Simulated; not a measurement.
# Ti2Cl: one candidate of a structure search, part 2 of 2

Aim: relax a trial structure of Ti2Cl and see where it ends.

DFT PBE, scalar-relativistic, plane waves, PAW. The steps go on from the part before.

### Step 4. Coarse relaxation, continued

The end of the coarse run is made exact in the group found at a tolerance of 0.06 Å and reduced to its primitive cell.

The input, input.yaml:

```yaml
crystal:
  lattice:
    - [4.6414204891, 0.0, 0.0]
    - [-2.3207102446, 4.0195880532, 0.0]
    - [0.0, 0.0, 2.8924085479]
  atoms:
    - { symbol: Ti, position: [0.3333333333, 0.6666666667, 0.5], spin: 0.69 }
    - { symbol: Ti, position: [0.6666666667, 0.3333333333, 0.5], spin: 0.69 }
    - { symbol: Cl, position: [0.0, 0.0, 0.0] }
basis:
  ecutwfc: 420
kpoints:
  mp_grid: { grid: [6, 6, 6] }
hamiltonian:
  xc: pbe
scf:
  occupations: { method: gaussian, width: 0.1 }
  lower_state_search: "off"
output:
  forces: true
  stress: true
  eigenvalues: true
  populations: true
magnetization:
  spin_polarized: true
relax:
  adjacent_minimum: "off"
  f_tol: 0.04
  max_steps: 70
  cell: { stress_tol: 0.4 }
```

On the command line:

```sh
> dft run input.yaml --threads 1 --pin off --max-ram 2560MiB --backend cpu --events-out ev --progress --plain --runs-dir out
```

Standard output, cut to the lines that bear on the results:

```text
Warning: RAYON_NUM_THREADS=1 ignored (pool sized by the plan → 1); use --threads N
[...]
Pseudopotentials: kind: paw
Pseudopotential: Ti, paw, valence charge 12, recommended cutoff 420 eV (normal), Ti.paw
Pseudopotential: Cl, paw, valence charge 7, recommended cutoff 420 eV (normal), Cl.paw
Functional definition: PBE
[...]
Crystal: 3 atoms, lattice volume = 53.963 Å³
Basis set: ecut = 420 eV, 1071 PW (Γ), exchange–correlation on 64×64×40 points (8 copies of the dense FFT grid, shifted against one another)
Bands: 21, of which v1, the nominal top of the filled ones, is band 16 counted from 1 (15 counted from 0)
Symmetry: 24 space group operations
Space group: P6/mmm (ITA 191), of the structure as read, at distance tolerance 3.8e-5 Å
Magnetic group: BNS 191.233 (UNI 1463), of the structure as read, at distance tolerance 3.8e-5 Å
k-points: 28 of 216
[...]
Starting moments: Σ|m| = 1.38 μB on 2 of 3 sites
[...]
  P = ⅓ Tr σ = 0.0933 GPa (0.933 kbar)
--- Band table (eV; the first three rows and the last of 56) ---
[... band rows left out ...]
[...]
--- Relaxed structure (3 steps of the walk, 3 accepted, 1 SCFs on fresh bases) ---
  F+E_penalty+E_count = -6077.12693750 eV   max|allowed force component| = 9.252e-17 eV/Å   (the final SCF, on the basis selected at the relaxed cell)
  cell:  # Å, volume = 55.0718 Å³
    - [4.712455936516211, 2.93092364809922e-11, 4.573752573763733e-19]
    - [-2.3562279682834886, 4.081106555223172, -2.286876286906511e-19]
    - [2.8502397210965125e-19, -5.896524136110378e-34, 2.8635447718302376]
  atoms:
    - { symbol: Ti, position: [0.3333333333333333, 0.6666666666666667, 0.5] }
    - { symbol: Ti, position: [0.6666666666666666, 0.33333333333333337, 0.5] }
    - { symbol: Cl, position: [-9.687149351821666e-35, -1.3841710999904738e-34, 1.7386903831347288e-69] }
--- Löwdin populations: 3 sites ---
  site symbol       q [e]    m [muB]
     0     Ti     11.7303     0.9727
     1     Ti     11.7303     0.9727
     2     Cl      7.2609     0.0345
  spilling = 0.008983 (of n_electrons = 31.000000)
```

It took 43 s on 1 thread of Intel Xeon at 2.50GHz (Skylake/Cascade Lake), shared host; peak memory 0.39 GiB.

The steps of the relaxation:

```
step  energy from step 1 (eV/cell)  largest force component (eV/Å)  pressure (GPa)  volume (Å³)
   1                        0.0000                          0.0000            0.94        53.96
   2                       -0.0115                          0.0000            0.94        54.50
   3                       -0.0179                          0.0000            0.09        55.07
   4                       -0.0180                          0.0000            0.09        55.07
```

Step 1 is the start. Step 4 repeats the geometry before it on a plane-wave basis chosen anew for that cell, so its energy need not be comparable with the rows above.

|  | before | after | change |
| --- | --- | --- | --- |
| a (Å) | 4.641 | 4.712 | +1.5 % |
| b (Å) | 4.641 | 4.712 | +1.5 % |
| c (Å) | 2.892 | 2.864 | -1.0 % |
| volume (Å³/atom) | 17.99 | 18.36 | +2.1 % |
| shortest distance (Å) | 2.680 | 2.721 | +1.5 % |
| space group (0.01 Å) | P6/mmm | P6/mmm | same |

The run keeps the 24 symmetry operations of the start, so it could not have lowered the symmetry.

Per atom:

| atom | moment in the atom's sphere (μB) | Löwdin electrons |
| --- | --- | --- |
| Ti1 | 0.77 | 11.73 |
| Ti2 | 0.77 | 11.73 |
| Cl3 | 0.03 | 7.26 |

The Löwdin counts miss 0.28 of the 31 electrons, which the atomic orbitals do not span, so they are no charges.

### Step 5. Final relaxation

The end of the coarse run is made exact in the group found at a tolerance of 0.06 Å and reduced to its primitive cell.

The input, input.yaml:

```yaml
crystal:
  lattice:
    - [4.7124559365, 0.0, 0.0]
    - [-2.3562279683, 4.0811065552, 0.0]
    - [0.0, 0.0, 2.8635447718]
  atoms:
    - { symbol: Ti, position: [0.3333333333, 0.6666666667, 0.5], spin: 0.85 }
    - { symbol: Ti, position: [0.6666666667, 0.3333333333, 0.5], spin: 0.85 }
    - { symbol: Cl, position: [0.0, 0.0, 0.0] }
basis:
  ecutwfc: 420
kpoints:
  mp_grid: { grid: [12, 12, 16] }
hamiltonian:
  xc: pbe
scf:
  occupations: { method: gaussian, width: 0.1 }
output:
  forces: true
  stress: true
  eigenvalues: true
  populations: true
  write_density: true
  write_potential: true
  elf: true
  volumetric_format: npy
magnetization:
  spin_polarized: true
relax:
  adjacent_minimum: "off"
  f_tol: 0.01
  max_steps: 80
  cell: { stress_tol: 0.05 }
```

On the command line:

```sh
> dft run input.yaml --threads 1 --pin off --max-ram 2560MiB --backend cpu --events-out ev --progress --plain --runs-dir out
```

Standard output, cut to the lines that bear on the results:

```text
Warning: RAYON_NUM_THREADS=1 ignored (pool sized by the plan → 1); use --threads N
[...]
[... 4 set-up lines as earlier in the session ...]
[...]
Crystal: 3 atoms, lattice volume = 55.072 Å³
Basis set: ecut = 420 eV, 1095 PW (Γ), exchange–correlation on 64×64×40 points (8 copies of the dense FFT grid, shifted against one another)
Bands: 21, of which v1, the nominal top of the filled ones, is band 16 counted from 1 (15 counted from 0)
[... 2 set-up lines as earlier in the session ...]
Magnetic group: BNS 191.233 (UNI 1463), of the structure as read, at distance tolerance 3.8e-5 Å
k-points: 171 of 2304
[...]
Starting moments: Σ|m| = 1.7 μB on 2 of 3 sites
[...]
--- Band table (eV; the first three rows and the last of 342) ---
[... band rows left out ...]
[...]
--- Relaxed structure (3 steps of the walk, 3 accepted, 1 SCFs on fresh bases) ---
  F+E_penalty+E_count = -6077.10888438 eV   max|allowed force component| = 2.467e-17 eV/Å   (the final SCF, on the basis selected at the relaxed cell)
  cell:  # Å, volume = 54.7274 Å³
    - [4.6927058549557445, 2.8746563958370887e-11, 1.102983676516121e-30]
    - [-2.3463529275027675, 4.064002482865275, 1.557303268046762e-19]
    - [8.697330540737017e-34, 1.0926957115694874e-19, 2.8696407197275473]
  atoms:
    - { symbol: Ti, position: [0.3333333333333333, 0.6666666666666666, 0.4999999999999999] }
    - { symbol: Ti, position: [0.6666666666666666, 0.3333333333333333, 0.4999999999999999] }
    - { symbol: Cl, position: [1.9592482057258985e-35, 2.5561990090053465e-35, -5.795634610449096e-70] }
--- Löwdin populations: 3 sites ---
  site symbol       q [e]    m [muB]
     0     Ti     11.7336     0.9073
     1     Ti     11.7336     0.9073
     2     Cl      7.2521     0.0358
  spilling = 0.009055 (of n_electrons = 31.000000)
```

It took 3.8 min on 1 thread of Intel Xeon at 2.50GHz (Skylake/Cascade Lake), shared host; peak memory 0.62 GiB.

Relaxation path:

| step | energy from step 1 (eV/cell) | largest force component (eV/Å) | pressure (GPa) | volume (Å³) |
| --- | --- | --- | --- | --- |
| 1 | 0.0000 | 0.0000 | -0.19 | 55.07 |
| 2 | -0.0007 | 0.0000 | -0.19 | 54.90 |
| 3 | -0.0009 | 0.0000 | 0.00 | 54.73 |
| 4 | -0.0009 | 0.0000 | 0.00 | 54.73 |

Step 1 is the start. Step 4 repeats the geometry before it on a plane-wave basis chosen anew for that cell, so its energy need not be comparable with the rows above.

|  | before | after | change |
| --- | --- | --- | --- |
| a (Å) | 4.712 | 4.693 | -0.4 % |
| b (Å) | 4.712 | 4.693 | -0.4 % |
| c (Å) | 2.864 | 2.870 | +0.2 % |
| volume (Å³/atom) | 18.36 | 18.24 | -0.6 % |
| shortest distance (Å) | 2.721 | 2.709 | -0.4 % |
| space group (0.01 Å) | P6/mmm | P6/mmm | same |

The run keeps the 24 symmetry operations of the start, so it could not have lowered the symmetry.

By site:

```csv
atom,moment in the atom's sphere (μB),Löwdin electrons
Ti1,0.72,11.73
Ti2,0.72,11.73
Cl3,0.03,7.25
```

The Löwdin counts miss 0.28 of the 31 electrons, which the atomic orbitals do not span, so they are no charges.

Density in a lattice plane of the grid's cell (edges 4.69 and 4.69 Å, at 0.500 of the third edge), which holds Ti.

Ten even steps from '0' (0.10 e/Å³) to '9' (9.97 e/Å³):
```
000000000000000000000000
000000000000000000000000
000000000111000000000000
000000013443100000000000
000000247874200000000000
000002589974100000000000
000014799962000000000000
000024788631000000000000
000013554210000000000000
000011211000000011211000
000000000000001245531000
000000000000013688742000
000000000000026999741000
000000000000147998520000
000000000000247874200000
000000000000134431000000
000000000000011100000000
000000000000000000000000
000000000000000000000000
000000000000000000000000
```
Columns run along the first of these edges and rows up along the second, over one cell in 24 and 20 even steps from the bottom left corner. Atoms in the plane (fractional): Ti at (0.33, 0.67), Ti at (0.67, 0.33).

ELF in the same plane.

Ten even steps from ' ' (0.05) to '@' (0.68):
```
            ....::--========--::....            
              ..::--====--::....                
            ..--++**####**--..                  
          ..==%%@@%%%%@@%%++..                  
  ..    ..++@@@@##++##@@@@++..    ..            
::::....++@@@@==  ..**@@%%==....::....        ..
----::--##@@**..  ::##@@**::::----..        ..::
++==--++%%@@**--==##%%**----====::......  ....--
++==--++%%@@@@@@@@%%**====++==::::--====--::::==
**==--==##@@@@@@##==--==**==--==##@@@@@@##==--==
++==::::--====--::::==++====**%%@@@@@@@@%%++--==
++--....  ......::====----**%%##==--**@@%%++--==
--::..        ..----::::**@@##::  ..**@@##--::--
::..        ....::....==%%@@**..  ==@@@@++....::
              ..    ..++@@@@##++##@@@@++..    ..
                    ..++%%@@%%%%@@%%==..        
                    ..--**####**++--..          
                  ....::--====--::..            
              ....::--========--::....          
..            ..--==++******++==--..            
```
Columns run along the first of these edges and rows up along the second, over one cell in 24 and 20 even steps from the bottom left corner. Atoms in the plane (fractional): Ti at (0.33, 0.67), Ti at (0.67, 0.33).

Both are smooth fields of the valence electrons: close to the nuclei they are not physical.

Spin density (up less down) in a lattice plane of the grid's cell (edges 4.69 and 4.69 Å, at 0.500 of the third edge), which holds Ti.

Ten even steps from ' ' (0.00 e/Å³) to '@' (0.57 e/Å³):
```
                  ....::......                  
                ....::::::....                  
              ..::::----::....                  
            ..--========--....                  
        ....--++******++--....                  
      ....--++##@@%%##++--....                  
  ......--==**%%@@##++==::....                  
......::--==**%%##++--::::........          ....
....::::--==++++==--::::........................
....::::::------::::::......::::::------::::::..
..........................::::--==++++==--::::..
......          ........::::--++##%%**==--::....
                    ....::==++##@@%%**==--......
                    ....--++##%%@@##++--....    
                    ....--++******++--....      
                    ....--========--..          
                    ....::----::::..            
                    ....::::::....              
                    ......::....                
                  ..............                
```
Columns run along the first of these edges and rows up along the second, over one cell in 24 and 20 even steps from the bottom left corner. Atoms in the plane (fractional): Ti at (0.33, 0.67), Ti at (0.67, 0.33).

The highest ELF values outside the cores: 0.88 in the shell around Cl, 0.7 Å from Cl; 0.64 between the atoms, 2.0 Å from Ti.

### Step 6. Changing settings: xc lda, ecutwfc left out

The input, input.yaml:

```yaml
crystal:
  lattice:
    - [4.692705855, 0.0, 0.0]
    - [-2.3463529275, 4.0640024829, 0.0]
    - [0.0, 0.0, 2.8696407197]
  atoms:
    - { symbol: Ti, position: [0.3333333333, 0.6666666667, 0.5], spin: 0.85 }
    - { symbol: Ti, position: [0.6666666667, 0.3333333333, 0.5], spin: 0.85 }
    - { symbol: Cl, position: [0.0, 0.0, 0.0] }
kpoints:
  mp_grid: { grid: [12, 12, 16] }
hamiltonian:
  xc: lda
scf:
  occupations: { method: gaussian, width: 0.1 }
output:
  forces: true
  eigenvalues: true
  stress: true
magnetization:
  spin_polarized: true
```

On the command line:

```sh
> dft run input.yaml --threads 1 --pin off --max-ram 2560MiB --backend cpu --events-out ev --progress --plain --runs-dir out
```

Standard output, cut to the lines that bear on the results:

```text
Warning: RAYON_NUM_THREADS=1 ignored (pool sized by the plan → 1); use --threads N
[...]
[... 3 set-up lines as earlier in the session ...]
Functional definition: SPW92
[...]
Crystal: 3 atoms, lattice volume = 54.727 Å³
Basis set: ecut = 420 eV, 1095 PW (Γ)
Bands: 21, of which v1, the nominal top of the filled ones, is band 16 counted from 1 (15 counted from 0)
[... 2 set-up lines as earlier in the session ...]
Magnetic group: BNS 191.233 (UNI 1463), of the structure as read, at distance tolerance 3.8e-5 Å
k-points: 171 of 2304
[...]
Starting moments: Σ|m| = 1.7 μB on 2 of 3 sites
[...]
SCF converged after 12 iterations
Magnetization: 1.4529 μB (16.2265 up, 14.7735 down)
Absolute magnetization: 1.4529 μB (∫|ρ↑−ρ↓|, with the PAW one-centre terms)
Spin contamination: 0.0092 ħ² per cell (⟨S²⟩ above its minimum at these occupations)
Per-site moments (μB) at R_I (Å): [(0.5480434522357854, 1.1176006827999716), (0.5480434522357855, 1.1176006827999716), (0.031153687120763544, 1.18372679687625)]
Free energy (F): -5943.045922 eV
[...]
E sigma→0 (E₀):  -5943.035457 eV
Entropy (-TS):   -0.020931 eV (-6.977 meV/atom)
Fermi energy:    11.126376 eV
[...]
--- Forces (eV/Å), atoms counted from 1 ---
  atom   1  Ti    -0.00000000     0.00000000    -0.00000000
  atom   2  Ti     0.00000000     0.00000000     0.00000000
  atom   3  Cl     0.00000000     0.00000000     0.00000000
[...]
--- Stress (GPa, compression-positive) ---
       -8.229261      -0.000000       0.000000
       -0.000000      -8.229261      -0.000000
        0.000000      -0.000000      -6.932337
  P = ⅓ Tr σ = -7.7970 GPa (-77.970 kbar)
--- Band table (eV; the first three rows and the last of 342) ---
[... band rows left out ...]
[...]
```

Wall time 77 s (1 thread of Intel Xeon at 2.50GHz (Skylake/Cascade Lake), shared host); peak memory 0.6 GiB.

| run | ending | energy change | pressure (GPa) | gap (eV) | abs. moment (μB) | force (eV/Å) | cycles | time |
| --- | --- | --- | --- | --- | --- | --- | --- | --- |
| step 5 | converged | - | 0.0 | 0.00 | 1.89 | 0.00 | - | 3.8 min |
| variant | converged | not comparable | -7.8 | 0.00 | 1.45 | 0.00 | 12 | 77 s |

After a change of functional the difference of the totals has no physical meaning; the pressure goes from 0.0 to -7.8 GPa and the absolute moment goes from 1.89 to 1.45 μB. At this fixed cell a lower pressure means that this functional prefers a smaller volume than the reference.

### Step 7. What came out

What follows sums up all 2 parts. Changes of volume or cell count from the first structure of part 1.

| quantity | value |
| --- | --- |
| symmetry at the end (tolerance 0.05 Å) | space group P6/mmm (No. 191) |
| conventional cell | a = 4.693 Å, b = 4.693 Å, c = 2.870 Å, α = 90.00°, β = 90.00°, γ = 120.00° |
| volume | 18.24 Å³/atom |
| energy over the elements (uncorrected; H, N, O, F and Cl as molecules) | +0.56 eV/atom |
| gap on the mesh | none (metal) |
| total moment | 1.88 μB/cell |

**Reading.** The space group P6/mmm (No. 191) is kept, and the volume per atom shrinks by 12.5 % from the first guess. The formation energy is positive, so the separate elements lie lower. No finished test with a distortion of lower symmetry is shown, so the end may be a saddle point. Other magnetic orders were not searched.
